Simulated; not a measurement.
# YVO4 (scheelite): the structure under pressure, part 3 of 4

Aim: for YVO4 (scheelite), follow the structure under pressure.

DFT PBE, scalar-relativistic, plane waves, PAW.

## 4. Cell and atoms relaxed at 8 GPa

It takes the final geometry of step 3.

File input.yaml:

```yaml
crystal:
  lattice:
    - [-2.5116242006, 2.5116242006, 5.5892981728]
    - [2.5116242006, -2.5116242006, 5.5892981728]
    - [2.5116242006, 2.5116242006, -5.5892981728]
  atoms:
    - { symbol: "Y", position: [0.875, 0.625, 0.25] }
    - { symbol: "Y", position: [0.125, 0.375, 0.75] }
    - { symbol: V, position: [0.375, 0.125, 0.25] }
    - { symbol: V, position: [0.625, 0.875, 0.75] }
    - { symbol: O, position: [0.1483275883, 0.2985474482, 0.3587237662] }
    - { symbol: O, position: [0.8516724117, 0.7014525518, 0.6412762338] }
    - { symbol: O, position: [0.7985474482, 0.939823682, 0.1502198599] }
    - { symbol: O, position: [0.2014525518, 0.060176318, 0.8497801401] }
    - { symbol: O, position: [0.439823682, 0.7896038221, 0.1412762338] }
    - { symbol: O, position: [0.560176318, 0.2103961779, 0.8587237662] }
    - { symbol: O, position: [0.2896038221, 0.6483275883, 0.3497801401] }
    - { symbol: O, position: [0.7103961779, 0.3516724117, 0.6502198599] }
scf:
  occupations: { method: fixed }
output:
  forces: true
  stress: true
  eigenvalues: true
hamiltonian:
  xc: pbe
basis:
  ecutwfc: 520
kpoints:
  mp_grid: { grid: [5, 5, 5] }
relax:
  f_tol: 0.003
  max_steps: 60
  cell: { stress_tol: 0.02, p_target: 8 }
```

Started as:

```sh
dft run input.yaml --threads 4 --pin off --max-ram 10240MiB --backend cpu --events-out ev --progress --plain --runs-dir out
```

The log of the run:

```text
Warning: RAYON_NUM_THREADS=4 ignored (pool sized by the plan → 4); use --threads N
Engine: dft, aarch64-unknown-linux-gnu
Pseudopotentials: kind: paw
Pseudopotential: Y, paw, valence charge 11, recommended cutoff 420 eV (normal), Y.paw
Pseudopotential: V, paw, valence charge 13, recommended cutoff 420 eV (normal), V.paw
Pseudopotential: O, paw, valence charge 6, recommended cutoff 420 eV (normal), O.paw
Functional definition: PBE
  parameter kappa = 0.804
  parameter beta = 0.06672455060314922
  exchange = pbe_x(kappa = kappa, mu = beta*pi^2/3)
  correlation = pbe_c(beta = beta)
Crystal: 12 atoms, lattice volume = 141.035 Å³
Basis set: ecut = 520 eV, 3821 PW (Γ), exchange–correlation on 100×100×100 points (8 copies of the dense FFT grid, shifted against one another)
Bands: 60, of which v1, the nominal top of the filled ones, is band 48 counted from 1 (47 counted from 0)
Symmetry: 8 space group operations
Space group: I41/a (ITA 88), of the structure as read, at distance tolerance 5.2e-5 Å
k-points: 21 of 125
Non-local potential: Y, projectors of the file, l = 0: 3, l = 1: 2, l = 2: 2, l = 3: 1
Non-local potential: V, projectors of the file, l = 0: 3, l = 1: 2, l = 2: 3, l = 3: 1
Non-local potential: O, projectors of the file, l = 0: 2, l = 1: 2, l = 2: 1
PAW form: soft (Blöchl's): semilocal exchange-correlation on the pseudo side does not see the compensation charge
PAW one-centre angular grid: Y, 590 points (default); XC on 64 Gauss nodes
PAW one-centre angular grid: V, 590 points (default); XC on 64 Gauss nodes
PAW one-centre angular grid: O, 110 points (default); XC on 64 Gauss nodes
Initial density: superposition of atomic densities (neutral atoms: chi_scale 0, normalization atom), corrected by the library's trained network
Initial wavefunctions: pseudopotential atomic-orbital guess
Functional: x = pbe(κ = 0.804, μ = 0.2195149727645171), c = pbe(β = 0.06672455060314922)
SCF iter   1: F=—  HF=-18077.899720 eV  |F-HF|=—  |Δ(HF+E_count)|=         —  Δρ=3.32e-3  dr2=1.06e-2  ethr=1.77e-3  ⟨swp⟩=3.1  Hψ=3677  notcnv=0  defer=188
preconditioner: auto → Resta (q_TF=auto, 2.559 Å⁻¹)  ε∞=5.7  [insulator: Δε(μ)=2.798 eV  Ē_g=12.625 eV  n_scr=36 (ndim 8)  ℏωp=27.3 eV  f_vac=0.018  ε∞_Penn≈5.7]
SCF iter   2: F=—  HF=-18077.902898 eV  |F-HF|=—  |Δ(HF+E_count)|=   3.18e-3  Δρ=3.08e-3  dr2=1.40e-2  ethr=1.11e-5  ⟨swp⟩=3.0  Hψ=2453  notcnv=0  defer=210
SCF iter   3: F=—  HF=-18077.901631 eV  |F-HF|=—  |Δ(HF+E_count)|=   1.27e-3  Δρ=9.08e-4  dr2=3.10e-4  ethr=1.11e-5  ⟨swp⟩=2.0  Hψ=1640  notcnv=0  defer=210
SCF iter   4: F=—  HF=-18077.902132 eV  |F-HF|=—  |Δ(HF+E_count)|=   5.01e-4  Δρ=1.57e-4  dr2=1.96e-5  ethr=3.23e-7  ⟨swp⟩=2.0  Hψ=1936  notcnv=0  defer=193
SCF iter   5: F=—  HF=-18077.902129 eV  |F-HF|=—  |Δ(HF+E_count)|=   2.74e-6  Δρ=4.52e-5  dr2=1.59e-6  ethr=2.04e-8  ⟨swp⟩=2.0  Hψ=1762  notcnv=0  defer=164
SCF iter   6: F=-18077.902131 eV  HF=-18077.902131 eV  |F-HF|=1.25e-8  |Δ(HF+E_count)|=   1.27e-6  Δρ=9.10e-6  dr2=7.88e-8  ethr=1.04e-10  ⟨swp⟩=10.0  Hψ=6613  notcnv=0
SCF 1 converged in 6 iterations: F = -18077.902131 eV  dr2 = 7.88e-8
relax step   1: F+E_penalty+E_count = -18077.90213059 eV  Δ(F+E_penalty+E_count) = +0.000e0 eV  max|allowed force component| = 4.350e-4 eV/Å  Δτ_max = 0.0000 Å  P = +4.004 GPa  Ω = 141.035 Å³  (6 SCF iters, dr2 threshold 1.00e-7 eV, accepted)
Crystal: 12 atoms, lattice volume = 136.117 Å³
Basis set: ecut = 520 eV, 3653 PW (Γ), exchange–correlation on 100×100×100 points (8 copies of the dense FFT grid, shifted against one another)
Initial density: handed on by an earlier stage of this run
Initial wavefunctions: those handed on with the density
iter 1 solved again at ethr=1.15e-4 eV; its pass at ethr=3.10e-3 eV (dr2=1.10e-1 eV) is discarded
SCF iter   1: F=—  HF=-18077.701933 eV  |F-HF|=—  |Δ(HF+E_count)|=         —  Δρ=7.43e-3  dr2=1.08e-1  ethr=1.15e-4  ⟨swp⟩=1.0  Hψ=4767  notcnv=0  defer=164
preconditioner: auto → Resta (q_TF=auto, 2.574 Å⁻¹)  ε∞=5.7  [insulator: Δε(μ)=2.844 eV  Ē_g=12.733 eV  n_scr=36 (ndim 8)  ℏωp=27.7 eV  f_vac=0.013  ε∞_Penn≈5.7]
SCF iter   2: F=—  HF=-18077.699150 eV  |F-HF|=—  |Δ(HF+E_count)|=   2.78e-3  Δρ=8.24e-3  dr2=9.63e-2  ethr=1.12e-4  ⟨swp⟩=2.5  Hψ=1673  notcnv=0  defer=199
SCF iter   3: F=—  HF=-18077.687174 eV  |F-HF|=—  |Δ(HF+E_count)|=   1.20e-2  Δρ=1.61e-3  dr2=6.00e-3  ethr=1.00e-4  ⟨swp⟩=2.0  Hψ=1643  notcnv=0  defer=205
SCF iter   4: F=—  HF=-18077.685665 eV  |F-HF|=—  |Δ(HF+E_count)|=   1.51e-3  Δρ=4.55e-4  dr2=3.62e-4  ethr=6.25e-6  ⟨swp⟩=2.3  Hψ=1939  notcnv=0  defer=210
SCF iter   5: F=—  HF=-18077.685701 eV  |F-HF|=—  |Δ(HF+E_count)|=   3.56e-5  Δρ=1.56e-4  dr2=2.42e-5  ethr=3.78e-7  ⟨swp⟩=3.0  Hψ=2361  notcnv=0  defer=209
SCF iter   6: F=—  HF=-18077.685723 eV  |F-HF|=—  |Δ(HF+E_count)|=   2.20e-5  Δρ=9.43e-5  dr2=1.32e-5  ethr=2.52e-8  ⟨swp⟩=2.0  Hψ=1587  notcnv=0  defer=199
SCF iter   7: F=-18077.685725 eV  HF=-18077.685725 eV  |F-HF|=7.50e-7  |Δ(HF+E_count)|=   2.61e-6  Δρ=2.73e-5  dr2=1.15e-6  ethr=1.25e-9  ⟨swp⟩=8.9  Hψ=6893  notcnv=0
SCF 2 converged in 7 iterations: F = -18077.685725 eV  dr2 = 1.15e-6
relax step   2: F+E_penalty+E_count = -18077.68572466 eV  Δ(F+E_penalty+E_count) = +2.164e-1 eV  max|allowed force component| = 1.655e-1 eV/Å  Δτ_max = 0.0181 Å  P = +9.640 GPa  Ω = 136.117 Å³  energy of the carried Pulay correction = +8.078e-4 eV  (7 SCF iters, dr2 threshold 1.20e-6 eV, accepted)
Crystal: 12 atoms, lattice volume = 137.717 Å³
Basis set: ecut = 520 eV, 3693 PW (Γ), exchange–correlation on 100×100×100 points (8 copies of the dense FFT grid, shifted against one another)
iter 1 solved again at ethr=1.41e-5 eV; its pass at ethr=3.10e-3 eV (dr2=1.35e-2 eV) is discarded
SCF iter   1: F=—  HF=-18077.781463 eV  |F-HF|=—  |Δ(HF+E_count)|=         —  Δρ=2.48e-3  dr2=1.32e-2  ethr=1.41e-5  ⟨swp⟩=1.0  Hψ=4598  notcnv=0  defer=168
preconditioner: auto → Resta (q_TF=auto, 2.569 Å⁻¹)  ε∞=5.8  [insulator: Δε(μ)=2.743 eV  Ē_g=12.642 eV  n_scr=36 (ndim 8)  ℏωp=27.6 eV  f_vac=0.019  ε∞_Penn≈5.8]
SCF iter   2: F=—  HF=-18077.781010 eV  |F-HF|=—  |Δ(HF+E_count)|=   4.52e-4  Δρ=2.73e-3  dr2=1.04e-2  ethr=1.38e-5  ⟨swp⟩=2.6  Hψ=1658  notcnv=0  defer=210
SCF iter   3: F=—  HF=-18077.779674 eV  |F-HF|=—  |Δ(HF+E_count)|=   1.34e-3  Δρ=6.27e-4  dr2=9.63e-4  ethr=1.09e-5  ⟨swp⟩=2.0  Hψ=1638  notcnv=0  defer=210
SCF iter   4: F=—  HF=-18077.779420 eV  |F-HF|=—  |Δ(HF+E_count)|=   2.54e-4  Δρ=1.27e-4  dr2=2.92e-5  ethr=1.00e-6  ⟨swp⟩=2.0  Hψ=1894  notcnv=0  defer=210
SCF iter   5: F=—  HF=-18077.779427 eV  |F-HF|=—  |Δ(HF+E_count)|=   7.31e-6  Δρ=3.37e-5  dr2=1.72e-6  ethr=3.05e-8  ⟨swp⟩=2.0  Hψ=1637  notcnv=0  defer=210
SCF iter   6: F=-18077.779429 eV  HF=-18077.779429 eV  |F-HF|=5.18e-8  |Δ(HF+E_count)|=   1.29e-6  Δρ=1.43e-5  dr2=3.17e-7  ethr=1.25e-9  ⟨swp⟩=10.3  Hψ=6343  notcnv=0
SCF 3 converged in 6 iterations: F = -18077.779429 eV  dr2 = 3.17e-7
relax step   3: F+E_penalty+E_count = -18077.77942855 eV  Δ(F+E_penalty+E_count) = -9.370e-2 eV  max|allowed force component| = 1.455e-2 eV/Å  Δτ_max = 0.0106 Å  P = +7.873 GPa  Ω = 137.717 Å³  energy of the carried Pulay correction = +5.383e-4 eV  (6 SCF iters, dr2 threshold 1.20e-6 eV, accepted)
[... 11 lines left out ...]
relax step   4: F+E_penalty+E_count = -18077.77924302 eV  Δ(F+E_penalty+E_count) = +1.855e-4 eV  max|allowed force component| = 8.455e-3 eV/Å  Δτ_max = 0.0042 Å  P = +7.929 GPa  Ω = 137.707 Å³  energy of the carried Pulay correction = +5.417e-4 eV  (6 SCF iters, dr2 threshold 9.46e-8 eV, accepted)
[... 11 lines left out ...]
relax step   5: F+E_penalty+E_count = -18077.77557963 eV  Δ(F+E_penalty+E_count) = +3.663e-3 eV  max|allowed force component| = 2.241e-2 eV/Å  Δτ_max = 0.0013 Å  P = +8.139 GPa  Ω = 137.634 Å³  energy of the carried Pulay correction = +5.535e-4 eV  (6 SCF iters, dr2 threshold 1.74e-8 eV, rejected (line search))
[... 12 lines left out ...]
relax step   6: F+E_penalty+E_count = -18077.77771133 eV  Δ(F+E_penalty+E_count) = +1.532e-3 eV  max|allowed force component| = 1.501e-3 eV/Å  Δτ_max = 0.0005 Å  P = +8.001 GPa  Ω = 137.675 Å³  energy of the carried Pulay correction = +5.467e-4 eV  (8 SCF iters, accepted)
Initial wavefunctions: pseudopotential atomic-orbital guess (no wavefunctions were taken with the density)
iter 1 solved again at ethr=5.34e-8 eV; its pass at ethr=3.10e-3 eV (dr2=5.12e-5 eV) is discarded
SCF iter   1: F=—  HF=-18077.777119 eV  |F-HF|=—  |Δ(HF+E_count)|=         —  Δρ=3.34e-5  dr2=1.58e-7  ethr=5.34e-8  ⟨swp⟩=4.0  Hψ=6993  notcnv=0  defer=210
preconditioner: auto → Resta (q_TF=auto, 2.569 Å⁻¹)  ε∞=5.7  [insulator: Δε(μ)=2.778 eV  Ē_g=12.676 eV  n_scr=36 (ndim 8)  ℏωp=27.6 eV  f_vac=0.017  ε∞_Penn≈5.7]
SCF iter   2: F=—  HF=-18077.777117 eV  |F-HF|=—  |Δ(HF+E_count)|=   2.12e-6  Δρ=1.82e-5  dr2=7.91e-8  ethr=1.64e-10  ⟨swp⟩=2.0  Hψ=2104  notcnv=0  defer=166
SCF iter   3: F=—  HF=-18077.777117 eV  |F-HF|=—  |Δ(HF+E_count)|=   1.36e-7  Δρ=1.14e-5  dr2=2.12e-7  ethr=8.24e-11  ⟨swp⟩=2.0  Hψ=1758  notcnv=0  defer=166
SCF iter   4: F=—  HF=-18077.777117 eV  |F-HF|=—  |Δ(HF+E_count)|=   2.64e-8  Δρ=2.09e-6  dr2=3.42e-9  ethr=8.24e-11  ⟨swp⟩=2.0  Hψ=1992  notcnv=0  defer=166
SCF iter   5: F=—  HF=-18077.777117 eV  |F-HF|=—  |Δ(HF+E_count)|=  3.24e-10  Δρ=4.66e-7  dr2=2.83e-10  ethr=3.57e-12  ⟨swp⟩=2.0  Hψ=1489  notcnv=0  defer=166
SCF iter   6: F=-18077.777117 eV  HF=-18077.777117 eV  |F-HF|=7.28e-12  |Δ(HF+E_count)|=  6.91e-11  Δρ=9.99e-8  dr2=1.27e-11  ethr=1.00e-12  ⟨swp⟩=12.1  Hψ=7015  notcnv=0
SCF 7 converged in 6 iterations: F = -18077.777117 eV  dr2 = 1.27e-11
relax step   7: F+E_penalty+E_count = -18077.77711726 eV  Δ(F+E_penalty+E_count) = +5.941e-4 eV  max|allowed force component| = 1.631e-3 eV/Å  Δτ_max = 0.0000 Å  P = +8.006 GPa  Ω = 137.675 Å³  stress off target by 1.16e-2 GPa  SCF on the basis re-selected at this cell (its energy is not comparable with the rows above)  (6 SCF iters)
basis re-selected at this cell: Δ(F+E_penalty+E_count) = +5.941e-4 eV, ΔP = +0.006 GPa vs the last step (what re-selecting the basis moved, of the pressure what is left beyond the Pulay correction that the steps carried, after the strain that the cell walked since its last selection, with what the two solves' SCF thresholds leave and, on support functions, any second-order correction that the steps lacked; it is no measure of the basis error at this ecutwfc). This SCF's stress stands 1.16e-2 GPa from its target on what of the cell is left free (relax.cell.stress_tol is 2.00e-2 GPa) and its largest allowed force component is 1.63e-3 eV/Å (relax.f_tol is 3.00e-3 eV/Å): within both
SCF converged after 6 iterations
Free energy (F): -18077.777117 eV
Harris-Foulkes:  -18077.777117 eV  (|F-HF|=7.28e-12)
Internal energy: -18077.777117 eV  (E = F + TS)
E sigma→0 (E₀):  -18077.777117 eV
Fermi energy:    8.772045 eV
--- Per-component energies (eV) ---
  E_band       = -645.505034
  E_kinetic    = 2693.150838
  E_local      = -6202.635519  (includes V_loc(G=0)·N_el)
  E_nonlocal   = 381.678416
  E_hartree    = 2375.061846
  E_xc         = -1203.496600
  E_vxc        = -1489.369225  (∫ρ·V_xc dr)
  E_paw        = -9135.171475  (= ΣΔE_a)
  E_vpaw       = -778.459548  (= ΣTr[D̂ρ^β])
  E_aug_tail   = 0.006372  (compensation charges beyond the density's cutoff)
  E_ewald      = -6986.370996
  E_smearing   = -0.000000  (= −TS)
  E_closure    = 0.000000  (closes the sum)
  Σ components = -18077.777117   (vs F -18077.777117, Δ=0.00e0)
--- Forces (eV/Å), atoms counted from 1 ---
  atom   1  Y      0.00000000    -0.00000000    -0.00000000
  atom   2  Y      0.00000000    -0.00000000     0.00000000
  atom   3  V      0.00000000     0.00000000    -0.00000000
  atom   4  V     -0.00000000     0.00000000     0.00000000
  atom   5  O      0.00046362     0.00069237    -0.00163137
  atom   6  O     -0.00046362    -0.00069237     0.00163137
  atom   7  O     -0.00069237     0.00046362    -0.00163137
  atom   8  O      0.00069237    -0.00046362     0.00163137
  atom   9  O     -0.00046362    -0.00069237    -0.00163137
  atom  10  O      0.00046362     0.00069237     0.00163137
  atom  11  O      0.00069237    -0.00046362    -0.00163137
  atom  12  O     -0.00069237     0.00046362     0.00163137
  max |Σ_I F_I| component: 3.90e-18 eV/Å
--- Stress (GPa, compression-positive) ---
        8.011577      -0.000000      -0.000000
        0.000000       8.011577       0.000000
       -0.000000      -0.000000       7.996270
  P = ⅓ Tr σ = 8.0065 GPa (80.065 kbar)
--- Band table (eV; the first three rows and the last of 21) ---
  k-point 0: bands = ["-55.2110", "-55.2096", "-31.1351", "-31.0948", "-29.1483", "-29.1483", "-29.1445", "-29.1444", "-29.1444", "-29.1261", "-11.8146", "-11.4680", "-11.4680", "-11.4269", "-11.4269", "-11.1160", "-8.6731", "-7.4470", "-7.4205", "-7.1669", "-7.1669", "-7.0539", "-7.0007", "-7.0007", "4.4433", "4.4833", "4.5903", "4.6295", "4.6295", "4.8336", "5.0694", "5.8620", "5.9490", "6.1232", "6.1232", "6.2583", "6.4704", "6.4704", "6.5044", "7.0255", "7.1250", "7.1250", "7.4774", "7.4774", "7.8685", "8.3687", "8.7720", "8.7720", "11.5502", "11.8440", "12.0715", "12.1386", "13.0243", "13.0243", "13.6422", "13.6422", "14.0546", "14.1816", "15.2087", "15.4997"]
  k-point 1: bands = ["-55.2109", "-55.2097", "-31.1314", "-31.0985", "-29.1488", "-29.1479", "-29.1478", "-29.1443", "-29.1398", "-29.1271", "-11.8118", "-11.5469", "-11.4805", "-11.4797", "-11.3691", "-11.1035", "-8.3380", "-7.5778", "-7.3795", "-7.3061", "-7.2743", "-7.0992", "-6.9823", "-6.9280", "4.2948", "4.4971", "4.6916", "4.7987", "4.8648", "5.1853", "5.3633", "5.3875", "5.7221", "5.7872", "6.1473", "6.1770", "6.2496", "6.5730", "6.6171", "7.0419", "7.2273", "7.2761", "7.4280", "7.6759", "8.1358", "8.1889", "8.4291", "8.6046", "11.6825", "11.9948", "12.0488", "12.3127", "13.0144", "13.0313", "13.3598", "13.4682", "14.0276", "14.1664", "15.3783", "15.4985"]
  k-point 2: bands = ["-55.2105", "-55.2101", "-31.1210", "-31.1083", "-29.1497", "-29.1495", "-29.1473", "-29.1457", "-29.1346", "-29.1300", "-11.7755", "-11.6811", "-11.4996", "-11.4819", "-11.2432", "-11.1350", "-7.8348", "-7.7792", "-7.6973", "-7.3478", "-7.3121", "-7.1856", "-6.9086", "-6.8489", "4.5148", "4.6415", "4.7806", "4.9237", "5.0052", "5.1775", "5.1972", "5.4626", "5.6920", "5.8147", "6.0039", "6.3277", "6.3742", "6.4250", "6.5947", "7.0798", "7.2111", "7.3255", "7.5639", "7.6172", "7.9636", "8.1284", "8.3597", "8.3647", "11.6942", "11.7745", "12.2783", "12.4013", "12.7813", "13.0866", "13.3076", "13.4009", "13.9280", "14.0035", "15.3609", "15.4092"]
  k-point 20: bands = ["-55.2104", "-55.2102", "-31.1172", "-31.1131", "-29.1513", "-29.1511", "-29.1426", "-29.1414", "-29.1355", "-29.1334", "-11.7459", "-11.6631", "-11.5361", "-11.4825", "-11.2131", "-11.1745", "-7.8157", "-7.7588", "-7.4449", "-7.4269", "-7.3174", "-7.2831", "-6.9799", "-6.8650", "4.2255", "4.2710", "4.7585", "4.8136", "5.1528", "5.1591", "5.3462", "5.4522", "5.7139", "5.8868", "6.0101", "6.1141", "6.2252", "6.3820", "6.7143", "6.8300", "6.9796", "7.0806", "7.7304", "8.1209", "8.1824", "8.3687", "8.5082", "8.6364", "11.6755", "11.7568", "11.9527", "12.0336", "12.8895", "13.1308", "13.5896", "13.7080", "14.0308", "14.1410", "15.3587", "15.4208"]
--- Relaxed structure (6 steps of the walk, 5 accepted, 1 SCFs on fresh bases) ---
  F+E_penalty+E_count = -18077.77711726 eV   max|allowed force component| = 1.631e-3 eV/Å   (the final SCF, on the basis selected at the relaxed cell)
  cell:  # Å, volume = 137.6752 Å³
    - [-2.4939951117090096, 2.4939951117090096, 5.533560083102114]
    - [2.4939951117090096, -2.4939951117090096, 5.533560083102114]
    - [2.4939951117090096, 2.4939951117090096, -5.533560083102114]
  atoms:
    - { symbol: Y, position: [0.8750000000000001, 0.6250000000000001, 0.25] }
    - { symbol: Y, position: [0.12499999999999997, 0.375, 0.75] }
    - { symbol: V, position: [0.375, 0.12500000000000003, 0.25] }
    - { symbol: V, position: [0.625, 0.875, 0.75] }
    - { symbol: O, position: [0.14557075125178337, 0.2975867046565245, 0.35663816239925156] }
    - { symbol: O, position: [0.8544292487482166, 0.7024132953434755, 0.6433618376007484] }
    - { symbol: O, position: [0.7975867046565247, 0.940948542257273, 0.15201595340474114] }
    - { symbol: O, position: [0.20241329534347569, 0.059051457742727076, 0.8479840465952591] }
    - { symbol: O, position: [0.440948542257273, 0.7889325888525318, 0.14336183760074847] }
    - { symbol: O, position: [0.5590514577427272, 0.21106741114746824, 0.8566381623992516] }
    - { symbol: O, position: [0.28893258885253187, 0.6455707512517834, 0.3479840465952589] }
    - { symbol: O, position: [0.7110674111474681, 0.35442924874821663, 0.6520159534047409] }
```

It took 32 s on 4 threads of Arm Neoverse V1, shared host; peak memory 0.76 GiB.

Step by step:

| step | E - E(step 1) (eV/cell) | largest force component (eV/Å) | pressure (GPa) | volume (Å³) |
| --- | --- | --- | --- | --- |
| 1 | 0.0000 | 0.0004 | 4.00 | 141.03 |
| 2 | 0.2164 | 0.1655 | 9.64 | 136.12 |
| 3 | 0.1227 | 0.0145 | 7.87 | 137.72 |
| 4 | 0.1229 | 0.0085 | 7.93 | 137.71 |
| 5 | 0.1266 | 0.0224 | 8.14 | 137.63 |
| 6 | 0.1244 | 0.0015 | 8.00 | 137.68 |
| 7 | 0.1250 | 0.0016 | 8.01 | 137.68 |

Step 1 is the start. Step 7 repeats the geometry before it on a plane-wave basis chosen anew for that cell, so its energy need not be comparable with the rows above. Step 5 was tried and not accepted.

Lengths and angles in the start's conventional setting:

«Before» is this run's own start.

|  | before | after | change |
| --- | --- | --- | --- |
| a (Å) | 5.023 | 4.988 | -0.7 % |
| b (Å) | 5.023 | 4.988 | -0.7 % |
| c (Å) | 11.179 | 11.067 | -1.0 % |
| volume (Å³/atom) | 11.75 | 11.47 | -2.4 % |
| shortest distance (Å) | 1.729 | 1.723 | -0.3 % |
| space group (0.01 Å) | I4_1/a | I4_1/a | same |

The run keeps the 8 symmetry operations of the start, so it could not have lowered the symmetry.

[end of part 3 of 4]
